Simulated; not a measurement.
# BeZnSe2: what a guessed cell relaxes into

Aim: relax a trial structure of BeZnSe2 and see where it ends.

Program: an electronic-structure code. Level of theory: DFT PBE, scalar-relativistic, plane waves, PAW. These are calculated values, not measurements.

## (1) The starting structure

The structure is hexagonal, space group P-6m2 (No. 187). Conventional cell: a = 3.982 Å, b = 3.982 Å, c = 6.134 Å, α = 90.00°, β = 90.00°, γ = 120.00°. Around Be (site symmetry -6m2) lie 6 Se at 2.30 Å. Zn (site symmetry -6m2) is surrounded by 2 Se at 3.07 Å. Se (site symmetry -6m2) is surrounded by 3 Se at 2.30 Å and 3 Be at 2.30 Å and 2 Zn at 3.07 Å. Se (site symmetry -6m2) has 3 Be at 2.30 Å and 3 Se at 2.30 Å as nearest neighbours.

Coordinates:

```
Be Zn Se
1.0
     3.98171    0.00000    0.00000
    -1.99085    3.44826    0.00000
     0.00000    0.00000    6.13445
Be Zn Se
1 1 2
Cartesian
  0.0000 2.2988 0.0000
  1.9909 1.1494 3.0672
  1.9909 1.1494 0.0000
  0.0000 0.0000 0.0000
```

The cell is invented: random cell by space group and Wyckoff sites (P-6m2, No. 187). The dimensions are guesses.

## (2) Probe: one point on a coarse mesh

The input, input.yaml:

```yaml
crystal:
  lattice:
    - [3.98170688, 0.0, 0.0]
    - [-1.99085344, 3.44825931, 0.0]
    - [0.0, 0.0, 6.13444957]
  atoms:
    - { symbol: Be, position: [0.33333333, 0.66666667, 0.0] }
    - { symbol: Zn, position: [0.66666667, 0.33333333, 0.5] }
    - { symbol: Se, position: [0.66666667, 0.33333333, 0.0] }
    - { symbol: Se, position: [0.0, 0.0, 0.0] }
basis:
  ecutwfc: 420
kpoints:
  mp_grid: { grid: [6, 6, 4] }
hamiltonian:
  xc: pbe
scf:
  occupations: { method: gaussian, width: 0.1 }
  lower_state_search: "off"
output:
  forces: true
  stress: true
  eigenvalues: true
```

On the command line:

```console
$ dft run input.yaml --threads 1 --pin off --max-ram 2560MiB --backend cpu --events-out ev --progress --plain --runs-dir out
```

Standard output, cut to the lines that bear on the results:

```text
Warning: RAYON_NUM_THREADS=1 ignored (pool sized by the plan → 1); use --threads N
[...]
Pseudopotentials: kind: paw
Pseudopotential: Be, paw, valence charge 2, recommended cutoff 420 eV (normal), Be.paw
Pseudopotential: Zn, paw, valence charge 12, recommended cutoff 420 eV (normal), Zn.paw
Pseudopotential: Se, paw, valence charge 16, recommended cutoff 420 eV (normal), Se.paw
Functional definition: PBE
[...]
Crystal: 4 atoms, lattice volume = 84.226 Å³
Basis set: ecut = 420 eV, 1677 PW (Γ), exchange–correlation on 54×54×90 points (8 copies of the dense FFT grid, shifted against one another)
Bands: 28, of which v1, the nominal top of the filled ones, is band 23 counted from 1 (22 counted from 0)
Symmetry: 12 space group operations
[...]
SCF converged after 9 iterations
Free energy (F): -14344.526905 eV
[...]
E sigma→0 (E₀):  -14344.519600 eV
Entropy (-TS):   -0.014609 eV (-3.652 meV/atom)
Fermi energy:    7.631201 eV
[...]
--- Forces (eV/Å), atoms counted from 1 ---
  atom   1  Be     0.00000000     0.00000000     0.00000000
  atom   2  Zn     0.00000000     0.00000000     0.00000000
  atom   3  Se    -0.00000000     0.00000000     0.00000000
  atom   4  Se    -0.00000000    -0.00000000     0.00000000
[...]
--- Stress (GPa, compression-positive) ---
       38.352115       0.000000       0.000000
        0.000000      38.352115       0.000000
        0.000000       0.000000       1.197301
  P = ⅓ Tr σ = 25.9672 GPa (259.672 kbar)
--- Band table (eV; the first three rows and the last of 21) ---
[... band rows left out ...]
[...]
```

Wall time 4.7 s (1 thread of Intel Xeon Platinum 8488C (Sapphire Rapids), shared host); peak memory 0.39 GiB.

The probe gives pressure 26.0 GPa, largest force 0.00 eV/Å, gap on this mesh none (metal). A cheap, loose relaxation comes first.

## (3) Rough relaxation on the coarse mesh

input.yaml, as its differences from that of step 2:

```diff
@@ -23 +23,6 @@
   eigenvalues: true
+relax:
+  adjacent_minimum: "off"
+  f_tol: 0.04
+  max_steps: 70
+  cell: { stress_tol: 0.4 }
```

On the command line:

```console
$ dft run input.yaml --threads 1 --pin off --max-ram 2560MiB --backend cpu --events-out ev --progress --plain --runs-dir out
```

Standard output:

```text
Warning: RAYON_NUM_THREADS=1 ignored (pool sized by the plan → 1); use --threads N
Engine: dft, x86_64-unknown-linux-gnu
[... 5 set-up lines as earlier in the session ...]
  parameter kappa = 0.804
  parameter beta = 0.06672455060314922
  exchange = pbe_x(kappa = kappa, mu = beta*pi^2/3)
  correlation = pbe_c(beta = beta)
Crystal: 4 atoms, lattice volume = 84.226 Å³
Basis set: ecut = 420 eV, 1677 PW (Γ), exchange–correlation on 54×54×90 points (8 copies of the dense FFT grid, shifted against one another)
Bands: 28, of which v1, the nominal top of the filled ones, is band 23 counted from 1 (22 counted from 0)
[... 1 set-up line as earlier in the session ...]
Space group: P-6m2 (ITA 187), of the structure as read, at distance tolerance 4.4e-5 Å
k-points: 21 of 144 (time reversal used)
Non-local potential: Be, projectors of the file, l = 0: 2, l = 1: 2, l = 2: 1
Non-local potential: Zn, projectors of the file, l = 0: 2, l = 1: 2, l = 2: 3, l = 3: 1
Non-local potential: Se, projectors of the file, l = 0: 2, l = 1: 2, l = 2: 3, l = 3: 1
PAW form: soft (Blöchl's): semilocal exchange-correlation on the pseudo side does not see the compensation charge
PAW one-centre angular grid: Be, 110 points (default); XC on 64 Gauss nodes
PAW one-centre angular grid: Zn, 590 points (default); XC on 64 Gauss nodes
PAW one-centre angular grid: Se, 590 points (default); XC on 64 Gauss nodes
Initial density: superposition of atomic densities (neutral atoms: chi_scale 0, normalization atom), corrected by the library's trained network
Initial wavefunctions: pseudopotential atomic-orbital guess
Functional: x = pbe(κ = 0.804, μ = 0.2195149727645171), c = pbe(β = 0.06672455060314922)
SCF iter   1: F=—  HF=-14344.547112 eV  |F-HF|=—  |Δ(HF+E_count)|=         —  Δρ=6.50e-3  dr2=8.41e-2  ethr=1.77e-3  ⟨swp⟩=6.7  Hψ=2702  notcnv=0
preconditioner: auto → LDOS  [metal: Δε(μ)=0.068 eV  Ē_g=9.778 eV  σ=0.100 eV  W_gap=0.34  n_scr=22 (ndim 8)  ℏωp=20.6 eV  f_vac=0.069  D(μ)=2.93/eV (n_scr^D=22)  β→1.0]
SCF iter   2: F=—  HF=-14344.528778 eV  |F-HF|=—  |Δ(HF+E_count)|=   1.83e-2  Δρ=3.41e-3  dr2=8.60e-3  ethr=1.83e-4  ⟨swp⟩=2.0  Hψ=1050  notcnv=0  defer=8
SCF iter   3: F=—  HF=-14344.527495 eV  |F-HF|=—  |Δ(HF+E_count)|=   1.28e-3  Δρ=1.35e-3  dr2=1.87e-3  ethr=1.87e-5  ⟨swp⟩=2.0  Hψ=843  notcnv=0  defer=9
SCF iter   4: F=—  HF=-14344.527384 eV  |F-HF|=—  |Δ(HF+E_count)|=   1.11e-4  Δρ=1.16e-3  dr2=8.73e-4  ethr=4.06e-6  ⟨swp⟩=2.0  Hψ=763  notcnv=0  defer=8
SCF iter   5: F=—  HF=-14344.526996 eV  |F-HF|=—  |Δ(HF+E_count)|=   3.88e-4  Δρ=3.53e-4  dr2=1.64e-4  ethr=1.90e-6  ⟨swp⟩=2.0  Hψ=895  notcnv=0  defer=6
SCF iter   6: F=—  HF=-14344.526947 eV  |F-HF|=—  |Δ(HF+E_count)|=   4.92e-5  Δρ=1.52e-4  dr2=2.72e-5  ethr=3.57e-7  ⟨swp⟩=2.3  Hψ=903  notcnv=0  defer=6
SCF iter   7: F=—  HF=-14344.526907 eV  |F-HF|=—  |Δ(HF+E_count)|=   3.96e-5  Δρ=5.10e-5  dr2=4.60e-6  ethr=5.91e-8  ⟨swp⟩=2.0  Hψ=1039  notcnv=0  defer=6
SCF iter   8: F=—  HF=-14344.526905 eV  |F-HF|=—  |Δ(HF+E_count)|=   2.32e-6  Δρ=1.18e-5  dr2=1.76e-7  ethr=1.00e-8  ⟨swp⟩=2.0  Hψ=1059  notcnv=0  defer=6
SCF iter   9: F=-14344.526905 eV  HF=-14344.526905 eV  |F-HF|=3.01e-9  |Δ(HF+E_count)|=   3.98e-8  Δρ=2.22e-6  dr2=6.57e-9  ethr=2.17e-10  ⟨swp⟩=6.2  Hψ=2277  notcnv=0
SCF 1 converged in 9 iterations: F = -14344.526905 eV  dr2 = 6.57e-9
relax step   1: F+E_penalty+E_count = -14344.52690485 eV  Δ(F+E_penalty+E_count) = +0.000e0 eV  max|allowed force component| = 1.156e-17 eV/Å  Δτ_max = 0.0000 Å  P = +25.967 GPa  Ω = 84.226 Å³  (9 SCF iters, dr2 threshold 1.00e-7 eV, accepted)
Crystal: 4 atoms, lattice volume = 92.738 Å³
Basis set: ecut = 420 eV, 1779 PW (Γ), exchange–correlation on 54×54×90 points (8 copies of the dense FFT grid, shifted against one another)
Initial density: handed on by an earlier stage of this run
Initial wavefunctions: those handed on with the density
iter 1 solved again at ethr=2.13e-4 eV; its pass at ethr=3.10e-3 eV (dr2=9.82e-2 eV) is discarded
SCF iter   1: F=—  HF=-14346.084634 eV  |F-HF|=—  |Δ(HF+E_count)|=         —  Δρ=6.98e-3  dr2=9.84e-2  ethr=2.13e-4  ⟨swp⟩=1.1  Hψ=3809  notcnv=0
preconditioner: auto → LDOS  [insulator: Δε(μ)=0.198 eV  Ē_g=9.195 eV  σ=0.100 eV  W_gap=0.62  n_scr=22 (ndim 8)  ℏωp=19.7 eV  f_vac=0.109  D(μ)=1.00/eV (n_scr^D=2)  ε∞_Penn≈5.6  β→1.0]
SCF iter   2: F=—  HF=-14346.064271 eV  |F-HF|=—  |Δ(HF+E_count)|=   2.04e-2  Δρ=6.71e-3  dr2=3.32e-2  ethr=2.13e-4  ⟨swp⟩=2.5  Hψ=971  notcnv=0
SCF iter   3: F=—  HF=-14346.055989 eV  |F-HF|=—  |Δ(HF+E_count)|=   8.28e-3  Δρ=3.62e-3  dr2=8.79e-3  ethr=7.23e-5  ⟨swp⟩=2.6  Hψ=1362  notcnv=0  defer=3
SCF iter   4: F=—  HF=-14346.051491 eV  |F-HF|=—  |Δ(HF+E_count)|=   4.50e-3  Δρ=5.64e-4  dr2=5.46e-4  ethr=1.91e-5  ⟨swp⟩=2.0  Hψ=768  notcnv=0  defer=3
SCF iter   5: F=—  HF=-14346.051402 eV  |F-HF|=—  |Δ(HF+E_count)|=   8.96e-5  Δρ=1.81e-4  dr2=4.36e-5  ethr=1.19e-6  ⟨swp⟩=2.0  Hψ=800  notcnv=0  defer=3
SCF iter   6: F=—  HF=-14346.051329 eV  |F-HF|=—  |Δ(HF+E_count)|=   7.25e-5  Δρ=5.19e-5  dr2=3.01e-6  ethr=9.49e-8  ⟨swp⟩=2.0  Hψ=1063  notcnv=0  defer=3
SCF iter   7: F=-14346.051330 eV  HF=-14346.051329 eV  |F-HF|=1.54e-7  |Δ(HF+E_count)|=   3.39e-7  Δρ=1.63e-5  dr2=3.13e-7  ethr=8.70e-10  ⟨swp⟩=7.8  Hψ=3276  notcnv=0
SCF 2 converged in 7 iterations: F = -14346.051330 eV  dr2 = 3.13e-7
relax step   2: F+E_penalty+E_count = -14346.05132961 eV  Δ(F+E_penalty+E_count) = -1.524e0 eV  max|allowed force component| = 3.441e-17 eV/Å  Δτ_max = 0.0000 Å  P = +13.763 GPa  Ω = 92.738 Å³  energy of the carried Pulay correction = -1.268e-3 eV  (7 SCF iters, dr2 threshold 4.00e-7 eV, accepted)
Crystal: 4 atoms, lattice volume = 101.080 Å³
Basis set: ecut = 420 eV, 1983 PW (Γ), exchange–correlation on 54×54×90 points (8 copies of the dense FFT grid, shifted against one another)
iter 1 solved again at ethr=1.12e-4 eV; its pass at ethr=3.10e-3 eV (dr2=5.13e-2 eV) is discarded
SCF iter   1: F=—  HF=-14346.849688 eV  |F-HF|=—  |Δ(HF+E_count)|=         —  Δρ=4.90e-3  dr2=5.16e-2  ethr=1.12e-4  ⟨swp⟩=1.4  Hψ=3889  notcnv=0
preconditioner: auto → LDOS  [metal: Δε(μ)=0.026 eV  Ē_g=8.795 eV  σ=0.100 eV  W_gap=0.15  n_scr=22 (ndim 8)  ℏωp=18.8 eV  f_vac=0.149  D(μ)=3.03/eV (n_scr^D=22)  β→1.0]
SCF iter   2: F=—  HF=-14346.841624 eV  |F-HF|=—  |Δ(HF+E_count)|=   8.06e-3  Δρ=5.22e-3  dr2=1.59e-2  ethr=1.12e-4  ⟨swp⟩=2.7  Hψ=1251  notcnv=0
SCF iter   3: F=—  HF=-14346.837343 eV  |F-HF|=—  |Δ(HF+E_count)|=   4.28e-3  Δρ=2.89e-3  dr2=6.56e-3  ethr=3.46e-5  ⟨swp⟩=3.0  Hψ=1069  notcnv=0
SCF iter   4: F=—  HF=-14346.834843 eV  |F-HF|=—  |Δ(HF+E_count)|=   2.50e-3  Δρ=1.06e-3  dr2=1.11e-3  ethr=1.43e-5  ⟨swp⟩=2.0  Hψ=742  notcnv=0
SCF iter   5: F=—  HF=-14346.834485 eV  |F-HF|=—  |Δ(HF+E_count)|=   3.58e-4  Δρ=2.52e-4  dr2=6.15e-5  ethr=2.42e-6  ⟨swp⟩=2.0  Hψ=813  notcnv=0
SCF iter   6: F=—  HF=-14346.834363 eV  |F-HF|=—  |Δ(HF+E_count)|=   1.22e-4  Δρ=7.17e-5  dr2=6.95e-6  ethr=1.34e-7  ⟨swp⟩=2.0  Hψ=1057  notcnv=0
SCF iter   7: F=—  HF=-14346.834363 eV  |F-HF|=—  |Δ(HF+E_count)|=   4.39e-7  Δρ=2.10e-5  dr2=7.93e-7  ethr=1.51e-8  ⟨swp⟩=2.0  Hψ=800  notcnv=0
SCF iter   8: F=-14346.834363 eV  HF=-14346.834363 eV  |F-HF|=8.07e-8  |Δ(HF+E_count)|=   1.22e-7  Δρ=6.69e-6  dr2=7.13e-8  ethr=8.70e-10  ⟨swp⟩=7.4  Hψ=2998  notcnv=0
SCF 3 converged in 8 iterations: F = -14346.834363 eV  dr2 = 7.13e-8
relax step   3: F+E_penalty+E_count = -14346.83436281 eV  Δ(F+E_penalty+E_count) = -7.830e-1 eV  max|allowed force component| = 6.765e-17 eV/Å  Δτ_max = 0.0000 Å  P = +5.794 GPa  Ω = 101.080 Å³  energy of the carried Pulay correction = -2.403e-3 eV  (8 SCF iters, dr2 threshold 4.00e-7 eV, accepted)
[... from here on, the SCF cycles and remarks between the steps are left out ...]
relax step   4: F+E_penalty+E_count = -14347.09846367 eV  Δ(F+E_penalty+E_count) = -2.641e-1 eV  max|allowed force component| = 7.748e-17 eV/Å  Δτ_max = 0.0000 Å  P = +1.389 GPa  Ω = 107.670 Å³  energy of the carried Pulay correction = -3.234e-3 eV  (9 SCF iters, dr2 threshold 4.00e-7 eV, accepted)
relax step   5: F+E_penalty+E_count = -14347.21854510 eV  Δ(F+E_penalty+E_count) = -1.201e-1 eV  max|allowed force component| = 4.279e-17 eV/Å  Δτ_max = 0.0000 Å  P = -0.716 GPa  Ω = 107.753 Å³  energy of the carried Pulay correction = -3.272e-3 eV  (8 SCF iters, dr2 threshold 4.00e-7 eV, accepted)
relax step   6: F+E_penalty+E_count = -14347.23496273 eV  Δ(F+E_penalty+E_count) = -1.642e-2 eV  max|allowed force component| = 1.365e-16 eV/Å  Δτ_max = 0.0000 Å  P = -0.510 GPa  Ω = 103.563 Å³  energy of the carried Pulay correction = -2.781e-3 eV  (8 SCF iters, dr2 threshold 4.00e-7 eV, accepted)
relax step   7: F+E_penalty+E_count = -14347.23881709 eV  Δ(F+E_penalty+E_count) = -3.854e-3 eV  max|allowed force component| = 4.395e-17 eV/Å  Δτ_max = 0.0000 Å  P = -0.287 GPa  Ω = 103.395 Å³  energy of the carried Pulay correction = -2.756e-3 eV  (5 SCF iters, dr2 threshold 4.00e-7 eV, accepted)
relax step   8: F+E_penalty+E_count = -14347.24006285 eV  Δ(F+E_penalty+E_count) = -1.246e-3 eV  max|allowed force component| = 4.510e-17 eV/Å  Δτ_max = 0.0000 Å  P = +0.013 GPa  Ω = 103.045 Å³  energy of the carried Pulay correction = -2.708e-3 eV  (6 SCF iters, dr2 threshold 4.00e-7 eV, accepted)
relax step   9: F+E_penalty+E_count = -14347.26342812 eV  Δ(F+E_penalty+E_count) = -2.337e-2 eV  max|allowed force component| = 4.626e-17 eV/Å  Δτ_max = 0.0000 Å  P = +0.433 GPa  Ω = 103.045 Å³  stress off target by 6.67e-1 GPa  SCF on the basis re-selected at this cell (its energy is not comparable with the rows above)  (8 SCF iters)
relax step  10: F+E_penalty+E_count = -14347.26650404 eV  Δ(F+E_penalty+E_count) = -3.076e-3 eV  max|allowed force component| = 5.782e-17 eV/Å  Δτ_max = 0.0000 Å  P = +0.074 GPa  Ω = 103.879 Å³  energy of the carried Pulay correction = -9.754e-5 eV  (6 SCF iters, dr2 threshold 4.00e-7 eV, accepted)
iter 1 solved again at ethr=3.41e-7 eV; its pass at ethr=3.10e-3 eV (dr2=1.57e-4 eV) is discarded
SCF iter   1: F=—  HF=-14347.262854 eV  |F-HF|=—  |Δ(HF+E_count)|=         —  Δρ=3.06e-4  dr2=5.60e-6  ethr=3.41e-7  ⟨swp⟩=2.8  Hψ=3800  notcnv=0
preconditioner: auto → LDOS  [metal: Δε(μ)=0.009 eV  Ē_g=8.534 eV  σ=0.100 eV  W_gap=0.05  n_scr=22 (ndim 8)  ℏωp=18.6 eV  f_vac=0.147  D(μ)=4.38/eV (n_scr^D=40)  β→1.0]
SCF iter   2: F=—  HF=-14347.266586 eV  |F-HF|=—  |Δ(HF+E_count)|=   3.73e-3  Δρ=2.77e-5  dr2=2.26e-6  ethr=1.22e-8  ⟨swp⟩=2.3  Hψ=887  notcnv=0
SCF iter   3: F=—  HF=-14347.266582 eV  |F-HF|=—  |Δ(HF+E_count)|=   3.99e-6  Δρ=2.00e-5  dr2=5.84e-7  ethr=4.92e-9  ⟨swp⟩=2.0  Hψ=803  notcnv=0
SCF iter   4: F=—  HF=-14347.266588 eV  |F-HF|=—  |Δ(HF+E_count)|=   5.34e-6  Δρ=1.81e-5  dr2=3.20e-7  ethr=1.27e-9  ⟨swp⟩=2.0  Hψ=808  notcnv=0
SCF iter   5: F=—  HF=-14347.266588 eV  |F-HF|=—  |Δ(HF+E_count)|=   2.82e-7  Δρ=4.46e-6  dr2=1.48e-8  ethr=6.97e-10  ⟨swp⟩=2.0  Hψ=814  notcnv=0
SCF iter   6: F=—  HF=-14347.266588 eV  |F-HF|=—  |Δ(HF+E_count)|=   3.12e-8  Δρ=1.35e-6  dr2=3.20e-9  ethr=3.21e-11  ⟨swp⟩=2.0  Hψ=1069  notcnv=0
SCF iter   7: F=-14347.266588 eV  HF=-14347.266588 eV  |F-HF|=6.69e-10  |Δ(HF+E_count)|=   1.08e-8  Δρ=7.88e-7  dr2=1.39e-9  ethr=5.57e-12  ⟨swp⟩=4.0  Hψ=2044  notcnv=0
SCF 11 converged in 7 iterations: F = -14347.266588 eV  dr2 = 1.39e-9
relax step  11: F+E_penalty+E_count = -14347.26658790 eV  Δ(F+E_penalty+E_count) = -8.386e-5 eV  max|allowed force component| = 3.816e-17 eV/Å  Δτ_max = 0.0000 Å  P = +0.074 GPa  Ω = 103.879 Å³  stress off target by 1.21e-1 GPa  SCF on the basis re-selected at this cell (its energy is not comparable with the rows above)  (7 SCF iters)
basis re-selected at this cell: Δ(F+E_penalty+E_count) = -8.386e-5 eV, ΔP = -0.001 GPa vs the last step (what re-selecting the basis moved, of the pressure what is left beyond the Pulay correction that the steps carried, after the strain that the cell walked since its last selection, with what the two solves' SCF thresholds leave and, on support functions, any second-order correction that the steps lacked; it is no measure of the basis error at this ecutwfc). This SCF's stress stands 1.21e-1 GPa from its target on what of the cell is left free (relax.cell.stress_tol is 4.00e-1 GPa) and its largest allowed force component is 3.82e-17 eV/Å (relax.f_tol is 4.00e-2 eV/Å): within both
SCF converged after 7 iterations
Free energy (F): -14347.266588 eV
Harris-Foulkes:  -14347.266588 eV  (|F-HF|=6.69e-10)
Internal energy: -14347.244746 eV  (E = F + TS)
E sigma→0 (E₀):  -14347.255667 eV
Entropy (-TS):   -0.021842 eV (-5.461 meV/atom)
Fermi energy:    5.332688 eV
--- Per-component energies (eV) ---
  E_band       = -877.695781
  E_kinetic    = 379.217532
  E_local      = -8112.680328  (includes V_loc(G=0)·N_el)
  E_nonlocal   = -571.246589
  E_hartree    = 3825.490299
  E_xc         = -360.790151
  E_vxc        = -262.762407  (∫ρ·V_xc dr)
  E_paw        = -5709.842538  (= ΣΔE_a)
  E_vpaw       = 38.797908  (= ΣTr[D̂ρ^β])
  E_aug_tail   = -0.001558  (compensation charges beyond the density's cutoff)
  E_ewald      = -3797.391412
  E_smearing   = -0.021842  (= −TS)
  E_closure    = 0.000000  (closes the sum)
  Σ components = -14347.266588   (vs F -14347.266588, Δ=0.00e0)
--- Forces (eV/Å), atoms counted from 1 ---
  atom   1  Be    -0.00000000     0.00000000     0.00000000
  atom   2  Zn     0.00000000    -0.00000000     0.00000000
  atom   3  Se     0.00000000    -0.00000000     0.00000000
  atom   4  Se    -0.00000000     0.00000000     0.00000000
  max |Σ_I F_I| component: 1.85e-17 eV/Å
--- Stress (GPa, compression-positive) ---
        0.121269       0.000000       0.000000
       -0.000000       0.121269       0.000000
        0.000000       0.000000      -0.021826
  P = ⅓ Tr σ = 0.0736 GPa (0.736 kbar)
--- Band table (eV; the first three rows and the last of 21) ---
  k-point 0: bands = ["-43.2989", "-43.2989", "-43.2045", "-43.2045", "-43.1737", "-42.8797", "-42.8797", "-42.6971", "-42.6971", "-42.6376", "-10.0460", "-5.5370", "-0.9872", "-0.9872", "-0.9546", "-0.9546", "-0.9051", "0.3912", "0.3912", "0.5549", "2.7243", "2.7895", "2.7895", "4.9185", "5.2563", "9.0361", "10.9745", "10.9745"]
  k-point 1: bands = ["-43.2989", "-43.2989", "-43.2045", "-43.2045", "-43.1736", "-42.8797", "-42.8797", "-42.6971", "-42.6971", "-42.6376", "-10.0314", "-5.5173", "-1.0989", "-0.9891", "-0.9891", "-0.9822", "-0.9822", "0.0469", "0.4445", "0.4445", "2.8086", "2.8086", "3.9609", "4.9195", "5.4082", "8.8483", "10.1255", "10.1255"]
  k-point 2: bands = ["-43.2989", "-43.2989", "-43.2045", "-43.2045", "-43.1736", "-42.8797", "-42.8797", "-42.6971", "-42.6971", "-42.6376", "-10.0167", "-5.4967", "-1.3269", "-1.0154", "-1.0154", "-0.9834", "-0.9834", "-0.1871", "0.4960", "0.4960", "2.8285", "2.8285", "4.6184", "5.0757", "6.3526", "8.8447", "8.9845", "9.6270"]
  k-point 20: bands = ["-43.2994", "-43.2989", "-43.2045", "-43.2044", "-43.1738", "-42.8795", "-42.8791", "-42.6972", "-42.6971", "-42.6376", "-8.5423", "-8.0719", "-1.9173", "-1.2337", "-0.9777", "-0.9764", "-0.9679", "-0.8315", "0.9998", "2.8013", "2.8841", "3.0264", "5.2532", "6.1578", "7.2809", "8.2237", "9.0459", "9.9387"]
--- Relaxed structure (9 steps of the walk, 9 accepted, 2 SCFs on fresh bases) ---
  F+E_penalty+E_count = -14347.26658790 eV   max|allowed force component| = 3.816e-17 eV/Å   (the final SCF, on the basis selected at the relaxed cell)
  cell:  # Å, volume = 103.8787 Å³
    - [4.660313253247631, -1.8660512205473727e-33, 0.0]
    - [-2.3301566266238156, 4.035949666905751, 0.0]
    - [0.0, 0.0, 5.522881652557177]
  atoms:
    - { symbol: Be, position: [0.33333333333333337, 0.6666666666666667, 0.0] }
    - { symbol: Zn, position: [0.6666666666666667, 0.33333333333333337, 0.5] }
    - { symbol: Se, position: [0.6666666666666667, 0.33333333333333337, 0.0] }
    - { symbol: Se, position: [1.85037171115518e-17, -9.251858504077114e-18, 0.0] }
```

Wall time 52 s (1 thread of Intel Xeon Platinum 8488C (Sapphire Rapids), shared host); peak memory 0.44 GiB.

Relaxation path:

```csv
step,energy from step 1 (eV/cell),largest force component (eV/Å),pressure (GPa),volume (Å³)
1,0.0000,0.0000,25.97,84.23
2,-1.5244,0.0000,13.76,92.74
3,-2.3075,0.0000,5.79,101.08
4,-2.5716,0.0000,1.39,107.67
5,-2.6916,0.0000,-0.72,107.75
6,-2.7081,0.0000,-0.51,103.56
7,-2.7119,0.0000,-0.29,103.39
8,-2.7132,0.0000,0.01,103.04
9,-2.7365,0.0000,0.43,103.04
10,-2.7396,0.0000,0.07,103.88
11,-2.7397,0.0000,0.07,103.88
```

Step 1 is the start. Steps 9, 11 each repeat the geometry before them on a plane-wave basis chosen anew, so the energy can jump there without any move.

|  | before | after | change |
| --- | --- | --- | --- |
| a (Å) | 3.982 | 4.660 | +17.0 % |
| b (Å) | 3.982 | 4.660 | +17.0 % |
| c (Å) | 6.134 | 5.523 | -10.0 % |
| volume (Å³/atom) | 21.06 | 25.97 | +23.3 % |
| shortest distance (Å) | 2.299 | 2.691 | +17.0 % |
| space group (0.01 Å) | P-6m2 | P-6m2 | same |

The run keeps the 12 symmetry operations of the start, so it could not have lowered the symmetry.

(Continued in part 2 of 3.)
